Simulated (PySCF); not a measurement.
# [BGeH4]− (SMILES [BH2][GeH2-]): NEVPT2(2,2)/cc-pVDZ (max memory mb 1860)


The calculation is run with PySCF 2.14.0.

### 1 The system as given

[BGeH4]− has 6 atoms, charge -1, and is taken as a singlet. As SMILES, `[BH2][GeH2-]`. Geometry: a GFN2-xTB relaxation, a rough one for these elements and not checked as a minimum. This is one conformer, not always the lowest.

Bond lengths: B1–Ge2 1.967 Å, B1–H3 1.203 Å, B1–H4 1.203 Å, Ge2–H5 1.609 Å, Ge2–H6 1.610 Å. Angles: B1–Ge2–H5 103.2°, B1–Ge2–H6 103.3°, Ge2–B1–H3 121.7°, Ge2–B1–H4 121.7°, H5–Ge2–H6 91.3°, H3–B1–H4 110.5°.

### 2 The energy at NEVPT2(2,2)/cc-pVDZ (max memory mb 1860)

Input file input.py:

```python
import numpy
from pyscf import gto, scf, mp, mcscf, mrpt

mol = gto.Mole()
mol.atom = [
    ('B', (-0.055110, -0.930570, 0.059830)),
    ('Ge', (0.436750, 0.951420, 0.350140)),
    ('H', (-0.768420, -1.523630, 0.825470)),
    ('H', (0.678000, -1.694820, -0.510870)),
    ('H', (0.696530, 1.497810, -1.140470)),
    ('H', (-0.987750, 1.699790, 0.415910)),
]
mol.charge = -1
mol.max_memory = 1860
mol.basis = 'cc-pvdz'
mol.verbose = 3
mol.build()

mf = scf.RHF(mol)
mf.conv_tol = 1e-10
mf.kernel()
if not mf.converged:
    mf = mf.newton().run(mf.mo_coeff, mf.mo_occ)

pt = mp.MP2(scf.addons.convert_to_uhf(mf)).run()
noons, natorbs = mcscf.addons.make_natural_orbitals(pt)
print('natural occupations', numpy.round(noons[:40], 4))
cas = mcscf.CASSCF(mf, 2, 2)
cas.fix_spin_(ss=0.0)
cas.natorb = True
cas.kernel(natorbs)
e_pt2 = mrpt.NEVPT(cas).kernel()
etot = cas.e_tot + e_pt2
print(f'total energy: {etot:.8f} hartree')
```

Started as:

```sh
OMP_NUM_THREADS=1 python input.py
```

Standard output:

```text
converged SCF energy = -2102.28980928024
E(UMP2) = -2102.52393227118  E_corr = -0.23412299094629
E(SCS-UMP2) = -2102.52923383447  E_corr = -0.239424554237582
natural occupations [2.     2.     2.     2.     2.     1.9998 1.9998 1.9996 1.9996 1.9996
 1.9983 1.9983 1.9982 1.9982 1.9982 1.9803 1.9744 1.9699 1.9665 1.957
 1.9423 0.0367 0.0225 0.0216 0.0159 0.0147 0.0114 0.0099 0.0097 0.0093
 0.0092 0.0076 0.0058 0.0052 0.0049 0.0045 0.0045 0.0031 0.003  0.0027]
CASSCF energy = -2102.30614834681
CASCI E = -2102.30614834681  E(CI) = -0.515461746199890  S^2 = 0.0000000
Sr    (-1)',   E = -0.00000000000951
Si    (+1)',   E = 0.00000000008503
Sijrs (0)  ,   E = -0.15710090280531
Sijr  (+1) ,   E = -0.00950561418450
Srsi  (-1) ,   E = -0.03388532755127
Srs   (-2) ,   E = -0.00481888430694
Sij   (+2) ,   E = -0.00049589245894
Sir   (0)' ,   E = -0.01673926753933
Nevpt2 Energy = -0.222545888770764
total energy: -2102.52869424 hartree
```

Wall time 4.5 s (1 thread of Arm Neoverse V1, shared host); peak memory 0.18 GiB.

### 3 Doublet neutral BGeH4 at the same level

Input file input.py:

```python
import numpy
from pyscf import gto, scf, mp, mcscf, mrpt

mol = gto.M(
    atom=[
    ('B', (-0.055110, -0.930570, 0.059830)),
    ('Ge', (0.436750, 0.951420, 0.350140)),
    ('H', (-0.768420, -1.523630, 0.825470)),
    ('H', (0.678000, -1.694820, -0.510870)),
    ('H', (0.696530, 1.497810, -1.140470)),
    ('H', (-0.987750, 1.699790, 0.415910)),
],
    verbose=4,
    basis='cc-pvdz',
    max_memory=1860,
    spin=1,
)

hf = scf.ROHF(mol)
hf.conv_tol = 1e-10
hf.kernel()
if not hf.converged:
    hf = hf.newton().run(hf.mo_coeff, hf.mo_occ)

pt = mp.MP2(scf.addons.convert_to_uhf(hf)).run()
noons, natorbs = mcscf.addons.make_natural_orbitals(pt)
print('natural occupations', numpy.round(noons[:40], 4))
cas = mcscf.CASSCF(hf, 2, 1)
cas.fix_spin_(ss=0.75)
cas.natorb = True
cas.kernel(natorbs)
e_pt2 = mrpt.NEVPT(cas).kernel()
energy = cas.e_tot + e_pt2
print('E = %.10f Eh' % energy)
```

Started as:

```sh
OMP_NUM_THREADS=1 python input.py
```

Standard output:

```text
PySCF version 2.14.0

[... 64 lines left out ...]
converged SCF energy = -2102.25013143499
[... 34 lines left out ...]
sorting_mo_energy = False
[... 18 lines left out ...]
1-step CASSCF converged in   2 macro ( 10 JK   4 micro) steps
[... 2 lines left out ...]
WARN: Active orbitals [1] (occs = [-1.40088328e-26]) are canonicalized with external orbitals
[... 2 lines left out ...]
Natural orbital (expansion on meta-Lowdin AOs) in CAS space
[... 8 lines left out ...]
CASSCF energy = -2102.25013143401
[... 2 lines left out ...]
******** <class 'pyscf.mrpt.nevpt2.NEVPT'> ********
NEVPT2 (1e+0e, 2o), ncore = 20, nvir = 39
root = 0

WARN: Active orbitals [1] (occs = [-0.]) are canonicalized with external orbitals

Natural occ [ 1. -0.]
Natural orbital (expansion on meta-Lowdin AOs) in CAS space
               #1        #2
0 B 1s           0.00171  -0.00159
0 B 2s          -0.09913   0.14940
0 B 3s           0.01152   0.05514
[... 57 lines of this table left out ...]
5 H 2pz         -0.00077   0.00348
<CAS-nat-orb|mo-hf>  21     21       1.00000000
<CAS-nat-orb|mo-hf>  22     22      -1.00000000
Sr    (-1)',   E = -0.00000000001828
Si    (+1)',   E = -0.00154468840475
Sijrs (0)  ,   E = -0.15792887649370
Sijr  (+1) ,   E = -0.01698728586936
Srsi  (-1) ,   E = -0.01721895378597
Srs   (-2) ,   E = -0.00000000000000
Sij   (+2) ,   E = -0.00176411560712
Sir   (0)' ,   E = -0.00757669261180
Nevpt2 Energy = -0.203020612790985
E = -2102.4531520468 Eh
```

It took 2.5 s on 1 thread of Arm Neoverse V1, shared host; peak memory 0.18 GiB.

### 4 Summary of results

At NEVPT2(2,2)/cc-pVDZ (max memory mb 1860):

```
                                                               quantity           value
                                         singlet [BGeH4]−: total energy  -2102.52869 Eh
                  singlet [BGeH4]−: HOMO energy (Hartree–Fock orbitals)        -1.87 eV
                  singlet [BGeH4]−: LUMO energy (Hartree–Fock orbitals)         7.14 eV
singlet [BGeH4]−: HOMO–LUMO gap (to an unbound level, set by the basis)         9.01 eV
                                    doublet neutral BGeH4: total energy  -2102.45315 Eh
            doublet neutral BGeH4: dipole moment (Hartree–Fock density)          0.83 D
                    vertical ionisation energy (to the doublet neutral)        2.056 eV
```

Removing an electron at fixed nuclei costs 2.06 eV (47 kcal/mol). Mulliken charges (doublet neutral BGeH4) of the mean-field density run from -0.11 on H6 to +0.25 on Ge2; they depend strongly on the basis.
